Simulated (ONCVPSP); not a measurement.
**How the radius of the s waves shapes an ONCV potential for Xe**

Aim: generate and test one potential in full, then change the radius of the s waves and see what happens to hardness, ghosts and transferability.

Program: ONCVPSP 4.0.1. Reference atom: PBE, scalar-relativistic, spherical and spin-unpolarised. All values are calculated.

1 further run of the same task is left out (it didn't finish).

## Step 1: Settings

Typed settings, in words:

```
element                 : xenon (Xe, Z = 54)
type                    : optimised norm-conserving Vanderbilt (ONCV)
frozen core             : [Kr] 4d10
valence charge          : 8
reference configuration : 5s2 5p6
partial waves           : 5s: rc 1.35 bohr, ncon 3, nbas 6, qcut 4.7 1/bohr, 3 projectors, debl 2.1 Ha; 5p: rc 1.75 bohr, ncon 4, nbas 9, qcut 4.5 1/bohr, 2 projectors, debl 2.6 Ha
local potential         : polynomial inside 0.90 bohr (lpopt 5, dvloc0 3 Ha)
core correction         : not asked for
```

An earlier all-electron run gives the scale for the radii.

All-electron outer shells of the reference configuration (PBE, scalar-relativistic, ld1.x):

```tsv
shell	level (eV)	outermost node (bohr)	outermost maximum (bohr)
4p	-141.27	0.36	0.69
4d	-59.38	0.34	0.75
5s	-19.74	0.85	1.63
5p	-8.23	0.92	1.91
```

## Step 2: The first potential

Input file Xe.dat:

```
# ATOM AND REFERENCE CONFIGURATION
# atsym  z   nc   nv     iexc    psfile
  Xe 54.00    9    2        4      upf
#
#   n    l    f
    1    0    2.00
    2    0    2.00
    2    1    6.00
    3    0    2.00
    3    1    6.00
    3    2   10.00
    4    0    2.00
    4    1    6.00
    4    2   10.00
    5    0    2.00
    5    1    6.00
#
# PSEUDOPOTENTIAL AND OPTIMIZATION
# lmax
    1
#
#   l,   rc,      ep,       ncon, nbas, qcut
    0    1.35    0.00    3    6    4.70
    1    1.75    0.00    4    9    4.50
#
# LOCAL POTENTIAL
# lloc, lpopt,  rc(5),   dvloc0
    4    5    0.90    3.00
#
# VANDERBILT-KLEINMAN-BYLANDER PROJECTORs
# l, nproj, debl
    0    3    2.10
    1    2    2.60
#
# MODEL CORE CHARGE
# icmod, fcfact, rcfact
    0    0.00    0.00
#
# LOG DERIVATIVE ANALYSIS
# epsh1, epsh2, depsh
   -2.00    5.00    0.02
#
# OUTPUT GRID
# rlmax, drl
    6.00    0.01
#
# TEST CONFIGURATIONS
# ncnf
    4
# nvcnf
#   n    l    f
    2
    5    0    2.00
    5    1    5.00
#
    2
    5    0    2.00
    5    1    4.00
#
    2
    5    0    2.00
    5    1    3.00
#
    2
    5    0    2.00
    5    1    2.00
#
```

Launch:

```sh
oncvpsp.x < Xe.dat > Xe.out
```

What the program wrote to Xe.out (without the consistency checks and plot data):

```text
ONCVPSP  (Optimized Norm-Conservinng Vanderbilt PSeudopotential)
scalar-relativistic version 4.0.1

#   n    l    f        energy (Ha)
    1    0    2.00    -1.2632003E+03
    2    0    2.00    -1.9659159E+02
    2    1    6.00    -1.7639350E+02
    3    0    2.00    -4.0210942E+01
    3    1    6.00    -3.3688532E+01
    3    2   10.00    -2.4019482E+01
    4    0    2.00    -7.2564340E+00
    4    1    6.00    -5.1914955E+00
    4    2   10.00    -2.1823031E+00
    5    0    2.00    -7.2550879E-01
    5    1    6.00    -3.0261263E-01

Reference configufation results
  iterations    21
  all-electron total energy (Ha)   -7.44730119D+03

Begin loop to  construct optimized pseudo wave functions
and semi-local pseudopoentials for all angular momenta

   Wellstate for l =  0  n =  6
     eigenvalue =   1.3745
     asymptotic potential =   1.8745
     half-point radius =  2.6581

   Wellstate for l =  0  n =  7
     eigenvalue =   3.4745
     asymptotic potential =   3.9745
     half-point radius =  2.9284

Calculating optimized projector #   1

 for l=   0

    Fraction of norm inside rc  0.191165
    Optimizing pswf for qcut=   4.71 a_B^-1,  ecut=  11.07 Ha
    Residual kinetic energy error=  8.44D-03 Ha

    Energy error per electron        Cutoff
         Ha          eV             Ha
         0.01000     0.27211        7.66
         0.00100     0.02721       52.75
         0.00010     0.00272       72.48

Calculating optimized projector #   2

 for l=   0

    Fraction of norm inside rc  0.115420
    Optimizing pswf for qcut=   4.71 a_B^-1,  ecut=  11.07 Ha
    Residual kinetic energy error=  1.76D-03 Ha

    Energy error per electron        Cutoff
         Ha          eV             Ha
         0.01000     0.27211        8.78
         0.00100     0.02721       28.79
         0.00010     0.00272       90.45
         0.00001     0.00027      122.23

Calculating optimized projector #   3

 for l=   0

    Fraction of norm inside rc  0.078368
    Optimizing pswf for qcut=   4.71 a_B^-1,  ecut=  11.07 Ha
    Residual kinetic energy error=  7.30D-03 Ha

    Energy error per electron        Cutoff
         Ha          eV             Ha
         0.01000     0.27211       10.80
         0.00100     0.02721       13.51
         0.00010     0.00272       73.44
         0.00001     0.00027      132.65

   Wellstate for l =  1  n =  7
     eigenvalue =   2.2974
     asymptotic potential =   2.7974
     half-point radius =  3.8638

Calculating optimized projector #   1

 for l=   1

    Fraction of norm inside rc  0.265337
    Optimizing pswf for qcut=   4.50 a_B^-1,  ecut=  10.12 Ha
    Residual kinetic energy error=  4.73D-04 Ha

    Energy error per electron        Cutoff
         Ha          eV             Ha
         0.01000     0.27211        5.74
         0.00100     0.02721        9.18
         0.00010     0.00272       17.65
         0.00001     0.00027       48.29

Calculating optimized projector #   2

 for l=   1

    Fraction of norm inside rc  0.105180
    Optimizing pswf for qcut=   4.50 a_B^-1,  ecut=  10.12 Ha
    Residual kinetic energy error=  4.07D-03 Ha

    Energy error per electron        Cutoff
         Ha          eV             Ha
         0.01000     0.27211        8.47
         0.00100     0.02721       51.16
         0.00010     0.00272      111.73
         0.00001     0.00027      138.28

Construct Vanderbilt / Kleinmman-Bylander projectors

B matrix Hermiticity error, ll=   0
   1   2    2.2656E-04
   1   3   -4.1306E-04
   2   3    1.7474E-04

  Orthonormal projector coefficients -3.7494E+01  1.7800E+01  8.3714E+00

B matrix Hermiticity error, ll=   1
   1   2   -1.9445E-04

  Orthonormal projector coefficients  1.1254E+01  1.6499E+00

Pseudoatom total energy  -15.566782

Diagnostic tests using Vanderbilt-Kleinman-Bylander pseudopotentials
  1 or more projectors used as specified by nproj input data

   l    rcore       rmatch      e in        delta e   norm test  slope test

   0   1.3531998   1.3942858  -0.7255088  -0.0001012   0.9999680   1.0003374
run_diag: lschvkbbe ERROR   2   1   0  60  1.37449121E+00  1.18704209E+00
   0   1.3531998   1.3942858   1.3744912  -0.1874491   0.0690104   0.0842491
run_diag: lschvkbbe ERROR   3   1   0  60  3.47449121E+00  3.07704209E+00
   0   1.3531998   1.3942858   3.4744912  -0.3974491   0.1514342   0.1927282

   1   1.7501493   1.8032876  -0.3026126   0.0000020   1.0000990   1.0000526
   1   1.7501493   1.8032876   2.2973874   0.0000041   1.0002645   1.0002645

 Testing for bound ghosts
   n   l    E NL Schr. Eq   E Basis Diag.   E Cutoff

       0                       -7.446148    141.53  WARNING - GHOST(-)
   1   0       -0.725610       -0.710962    141.53

       1                       -0.855692    128.31  WARNING - GHOST(-)
   2   1       -0.302611       -0.293542    128.31

 Testing for highly-localized positive-energy ghosts
       l    <radius>/rc     E Basis Diag.   E Cutoff

       0        0.589947       12.586904    141.53  WARNING - GHOST(+)

       0        0.991048       23.389520    141.53  WARNING - GHOST(+)

Test configuration 0

   n   l     f        eae           eps        diff
   1   0  2.0000-1263.20032628
   2   0  2.0000 -196.59158698
   2   1  6.0000 -176.39349692
   3   0  2.0000  -40.21094155
   3   1  6.0000  -33.68853205
   3   2 10.0000  -24.01948166
   4   0  2.0000   -7.25643401
   4   1  6.0000   -5.19149553
   4   2 10.0000   -2.18230313
   5   0  2.0000   -0.72550879   -0.72560995   -1.01D-04
   5   1  6.0000   -0.30261263   -0.30261062    2.01D-06

    Total energies and differences
      AE_ref= -7.44730119D+03  AE_tst= -7.44730119D+03  dif=  0.00D+00
      PS_ref= -1.55667822D+01  PS_tst= -1.55667822D+01  dif=  1.78D-15
      PSP excitation error= -1.78D-15

Test configuration 1

   n   l     f        eae           eps        diff
   1   0  2.0000-1263.57532693
   2   0  2.0000 -196.96478834
   2   1  6.0000 -176.76691499
   3   0  2.0000  -40.58307453
   3   1  6.0000  -34.06068486
   3   2 10.0000  -24.39167082
   4   0  2.0000   -7.62642639
   4   1  6.0000   -5.56124080
   4   2 10.0000   -2.55108372
   5   0  2.0000   -1.06859458   -1.06895890   -3.64D-04
   5   1  5.0000   -0.62504016   -0.62533743   -2.97D-04

    Total energies and differences
      AE_ref= -7.44730119D+03  AE_tst= -7.44684046D+03  dif=  4.61D-01
      PS_ref= -1.55667822D+01  PS_tst= -1.51057840D+01  dif=  4.61D-01
      PSP excitation error= -2.65D-04

Test configuration 2

   n   l     f        eae           eps        diff
   1   0  2.0000-1263.99950979
   2   0  2.0000 -197.38573030
   2   1  6.0000 -177.18823350
   3   0  2.0000  -41.00206622
   3   1  6.0000  -34.47971019
   3   2 10.0000  -24.81077186
   4   0  2.0000   -8.04142571
   4   1  6.0000   -5.97574968
   4   2 10.0000   -2.96380537
   5   0  2.0000   -1.44434560   -1.44511234   -7.67D-04
   5   1  4.0000   -0.97869647   -0.97949311   -7.97D-04

    Total energies and differences
      AE_ref= -7.44730119D+03  AE_tst= -7.44604112D+03  dif=  1.26D+00
      PS_ref= -1.55667822D+01  PS_tst= -1.43056817D+01  dif=  1.26D+00
      PSP excitation error= -1.03D-03

Test configuration 3

   n   l     f        eae           eps        diff
   1   0  2.0000-1264.46626823
   2   0  2.0000 -197.84764786
   2   1  6.0000 -177.65070391
   3   0  2.0000  -41.46103667
   3   1  6.0000  -34.93872950
   3   2 10.0000  -25.26991389
   4   0  2.0000   -8.49430955
   4   1  6.0000   -6.42786083
   4   2 10.0000   -3.41321494
   5   0  2.0000   -1.84599676   -1.84712940   -1.13D-03
   5   1  3.0000   -1.35737427   -1.35873598   -1.36D-03

    Total energies and differences
      AE_ref= -7.44730119D+03  AE_tst= -7.44487531D+03  dif=  2.43D+00
      PS_ref= -1.55667822D+01  PS_tst= -1.31384523D+01  dif=  2.43D+00
      PSP excitation error= -2.45D-03

Test configuration 4

   n   l     f        eae           eps        diff
   1   0  2.0000-1264.97148383
   2   0  2.0000 -198.34628778
   2   1  6.0000 -178.15008732
   3   0  2.0000  -41.95563522
   3   1  6.0000  -35.43339333
   3   2 10.0000  -25.76475380
   4   0  2.0000   -8.98052618
   4   1  6.0000   -6.91298481
   4   2 10.0000   -3.89464275
   5   0  2.0000   -2.26906581   -2.27010281   -1.04D-03
   5   1  2.0000   -1.75684134   -1.75843380   -1.59D-03

    Total energies and differences
      AE_ref= -7.44730119D+03  AE_tst= -7.44332024D+03  dif=  3.98D+00
      PS_ref= -1.55667822D+01  PS_tst= -1.15813934D+01  dif=  3.99D+00
      PSP excitation error= -4.44D-03
```

It took 2.7 s on 1 thread, shared host.

Partial waves on a coarse radial grid (AE all-electron, PS pseudo):

```
r (bohr)    5s AE   5s PS    5p AE   5p PS
   0.088  -0.1819  0.0157  -0.1025  0.0015
   0.175   0.2018  0.0305   0.1848  0.0064
   0.262   0.2592  0.0464   0.1983  0.0154
   0.350  -0.0040  0.0684   0.0048  0.0295
   0.438  -0.2815  0.1013  -0.2021  0.0493
   0.525  -0.4254  0.1463  -0.3264  0.0749
   0.612  -0.4247  0.2012  -0.3552  0.1069
   0.700  -0.3141  0.2617  -0.3049  0.1460
   0.788  -0.1420  0.3226  -0.2029  0.1918
   0.875   0.0500  0.3822  -0.0759  0.2428
   0.962   0.2373  0.4439   0.0590  0.2982
   1.050   0.4067  0.5124   0.1912  0.3574
   1.138   0.5485  0.5887   0.3120  0.4181
   1.225   0.6593  0.6682   0.4165  0.4780
   1.312   0.7422  0.7425   0.5048  0.5363
   1.400   0.8001  0.8001   0.5778  0.5912
   1.487   0.8353  0.8353   0.6349  0.6392
   1.575   0.8521  0.8521   0.6786  0.6794
   1.662   0.8533  0.8532   0.7093  0.7093
   1.750   0.8421  0.8420   0.7295  0.7294
   1.838   0.8210  0.8210   0.7400  0.7399
   1.925   0.7929  0.7929   0.7425  0.7424
   2.012   0.7597  0.7596   0.7384  0.7383
   2.100   0.7224  0.7223   0.7287  0.7287
   2.188   0.6829  0.6828   0.7146  0.7145
   2.275   0.6427  0.6426   0.6972  0.6971
```

## Step 3: Transferability, from the output's test configurations

Excitation and ionisation energies from 5s2 5p6, with the error of the potential.

| valence configuration | charge | ΔE all-electron (eV) | error AE − PS (meV) |
| --- | --- | --- | --- |
| 5s2 5p5 | +1 | 12.537 | -7.2 |
| 5s2 5p4 | +2 | 34.288 | -28 |
| 5s2 5p3 | +3 | 66.012 | -67 |
| 5s2 5p2 | +4 | 108.327 | -121 |

## Step 4: Scattering by logarithmic derivatives

Taken from the files of the generation run. The phase is arctan(r·R′/R) of the radial function R, unwrapped, with energies in Ha. A pole is an energy at which the radial function vanishes at the test radius. The pseudo phase is shifted by a multiple of π to meet the all-electron one at the reference energy. Levels narrower than the energy grid can be missing from the poles. The last column is the largest difference on the grid between −0.5 and +0.5 Ha.

| channel | radius (bohr) | reference (Ha) | poles AE | poles PS | window around the reference with phases within 0.05 rad (Ha) | largest difference near zero (rad) |
| --- | --- | --- | --- | --- | --- | --- |
| s | 1.37 | -0.73 | none | none | the whole range | 0.000 |
| p | 1.77 | -0.30 | 2.92 | -0.85, 2.92 | above -0.8 | 0.000 |

Phases (rad) along the scan:

```
E (Ha)    s AE    s PS    p AE    p PS
 -1.98   0.841   0.840   1.028   4.157
 -1.62   0.695   0.695   0.898   4.025
 -1.26   0.495   0.494   0.682   3.804
 -0.90   0.228   0.227   0.310   3.365
 -0.54  -0.092  -0.092  -0.232  -0.230
 -0.18  -0.411  -0.411  -0.721  -0.721
  0.18  -0.677  -0.677  -1.023  -1.023
  0.54  -0.875  -0.875  -1.200  -1.200
  0.90  -1.020  -1.020  -1.311  -1.311
  1.26  -1.125  -1.125  -1.387  -1.387
  1.62  -1.205  -1.205  -1.443  -1.443
  1.98  -1.267  -1.267  -1.487  -1.487
  2.34  -1.316  -1.316  -1.522  -1.522
  2.70  -1.356  -1.356  -1.553  -1.553
  3.06  -1.390  -1.390  -1.581  -1.581
  3.42  -1.418  -1.418  -1.608  -1.608
  3.78  -1.443  -1.443  -1.634  -1.635
  4.14  -1.464  -1.464  -1.661  -1.664
  4.50  -1.483  -1.483  -1.691  -1.697
  4.86  -1.500  -1.500  -1.725  -1.737
```

## Step 5: Convergence and ghost test

Read off the output, the cutoffs (Ha) at which the residual kinetic energy of the hardest occupied pseudo-wave falls to 1 and 0.1 mHa per electron: 53 Ha and 72 Ha.

The program's own ghost test: GHOST(-) flagged for s at -202.6 eV, p at -23.3 eV; GHOST(+) flagged for s at 342.5 eV, s at 636.5 eV.

Cutoff (Ha) at which the first wave of each channel reaches a given error (Ha per electron):

```
  error      s     p
1.0e-02    7.7   5.7
3.2e-03   30.4   7.7
1.0e-03   52.8   9.2
3.2e-04   59.6  11.2
1.0e-04   72.5  17.7
3.2e-05  108.2  30.5
```

## Step 6: Comparison

Cutoffs, loose and tight: the cutoffs (Ha) at which the residual kinetic energy of the hardest occupied pseudo-wave falls to 1 and 0.1 mHa per electron; empty and scattering waves don't count. The number of plane waves in a given cell goes as the cutoff to the power 3/2; it is given for the loose cutoff, relative to the first potential. Test errors are all-electron less pseudo. The phase difference is the largest within 0.5 Ha of zero, over the channels with partial waves. A dash means not determined. The table holds 8 more runs of the series, not printed above.

| radius of the s waves (bohr) | outcome | cutoff, loose | cutoff, tight | plane waves, relative | bound ghosts | largest test error (meV) | phase difference near zero (rad) | swept channel's first wave, loose cutoff |
| --- | --- | --- | --- | --- | --- | --- | --- | --- |
| 0.94 | failed: ERROR pspot: first pseudo wave function has node, program will stop | – | – | – | – | – | – | – |
| 1.08 | failed: ERROR pspot: first pseudo wave function has node, program will stop | – | – | – | – | – | – | – |
| 1.26 | failed: ERROR pspot: first pseudo wave function has node, program will stop | – | – | – | – | – | – | – |
| 1.35 (first) | generated | 53 Ha | 72 Ha | 1.00 | s, p | -121 | 0.000 | 53 Ha |
| 1.42 | failed: ERROR pspot: first pseudo wave function has node, program will stop | – | – | – | – | – | – | – |
| 1.54 | failed: ERROR pspot: first pseudo wave function has node, program will stop | – | – | – | – | – | – | – |
| 1.64 | failed: ERROR pspot: first pseudo wave function has node, program will stop | – | – | – | – | – | – | – |
| 1.84 | failed: ERROR pspot: first pseudo wave function has node, program will stop | – | – | – | – | – | – | – |
| 1.98 | failed: ERROR pspot: first pseudo wave function has node, program will stop | – | – | – | – | – | – | – |

Generation fails at 0.94, 1.08, 1.26, 1.42, 1.54, 1.64, 1.84, 1.98.

The first potential by itself. A bound ghost (s, p) makes it unfit for use: electrons can fall into a state that the atom doesn't have. Close by lies the frozen 4s level (-197.5 eV). By total energies transferability is fair for so large an energy: the largest error is 121 meV on 108.3 eV, for 5s2 5p2. That test lies far up in energy; among those under 40 eV, nearer to bonding, the largest error is 28 meV.
